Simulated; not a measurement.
**BeI: from a guess to a relaxed structure**

Where does this guess for BeI go when cell and atoms are let free?

Method: DFT PBE, scalar-relativistic, plane waves, PAW.

### Step 1. The structure to begin with

The structure is trigonal, space group P-3m1 (No. 164). The conventional cell has a = 3.787 Å, b = 3.787 Å, c = 18.000 Å, α = 90.00°, β = 90.00°, γ = 120.00°. Around Be (site symmetry 3m) lie 4 I at 2.28 to 2.31 Å. I (site symmetry 3m) has 4 Be at 2.28 to 2.31 Å as nearest neighbours.

Coordinates:

```
CELL_PARAMETERS angstrom
3.78652 0.00000 0.00000
-1.89326 3.27922 0.00000
0.00000 0.00000 18.00000
ATOMIC_POSITIONS crystal
Be 0.66667 0.33333 0.54262
Be 0.33333 0.66667 0.45738
I 0.33333 0.66667 0.58428
I 0.66667 0.33333 0.41572
```

The cell is invented: species swapped into a sheet modelled on a layer of MnAs, with I on the As sites and Be on the Mn sites. Its size is a rough estimate.

Only a and b are periodic; c spans vacuum, so the box's volume, pressure and space group aren't properties of the sheet.

### Step 2. Probe: one point on a coarse mesh

The input, input.yaml:

```yaml
crystal:
  lattice:
    - [3.78652044, 0.0, 0.0]
    - [-1.89326022, 3.27922258, 0.0]
    - [0.0, 0.0, 18.0]
  atoms:
    - { symbol: Be, position: [0.66666667, 0.33333333, 0.54262449] }
    - { symbol: Be, position: [0.33333333, 0.66666667, 0.45737551] }
    - { symbol: I, position: [0.33333333, 0.66666667, 0.58427819] }
    - { symbol: I, position: [0.66666667, 0.33333333, 0.41572181] }
  periodic: [true, true, false]
basis:
  ecutwfc: 420
kpoints:
  mp_grid: { grid: [6, 6, 1] }
hamiltonian:
  xc: pbe
scf:
  occupations: { method: gaussian, width: 0.1 }
  lower_state_search: "off"
output:
  forces: true
  stress: true
  eigenvalues: true
```

Started as:

```console
dft run input.yaml --threads 1 --pin off --max-ram 2048MiB --backend cpu --events-out ev --progress --plain --runs-dir out
```

Further runs follow: rough relaxation on the coarse mesh; another rough relaxation; full relaxation.

Before running it: what results should come out? Wanted: relaxed cell; area; thickness between outermost nuclei; energy over the elements; gap on the mesh.

As calculated:

| quantity | value |
| --- | --- |
| symmetry at the end (tolerance 0.05 Å) | layer group p-3m1 (No. 72) |
| relaxed cell | a = 3.666 Å, b = 3.666 Å, γ = 120.0° |
| area | 2.91 Å²/atom |
| thickness between outermost nuclei | 5.02 Å |
| energy over the elements | +0.50 eV/atom |
| gap on the mesh | none (metal) |

**Reading.** The layer group p-3m1 (No. 72) is kept, and the area per atom shrinks by 6.3 %. The formation energy is positive, so the separate elements lie lower. A structure relaxed within its symmetry needn't be a true minimum. Spin-orbit coupling is left out, which matters for the bands of I. Metallic runs without spin could have a lower magnetic solution.

Cost: 4 of the runs behind this (inputs of 4 atoms; 1 unconverged or failed) lasted 5.2 to 96 s of wall time each, on one thread of Arm Neoverse V1. For example: PBE single point, 5.2 s; PBE cell relaxation (2 runs), 66 to 96 s each. The times give a sense of scale, and aren't a controlled comparison. The hosts were shared with other jobs. The program was a development build.
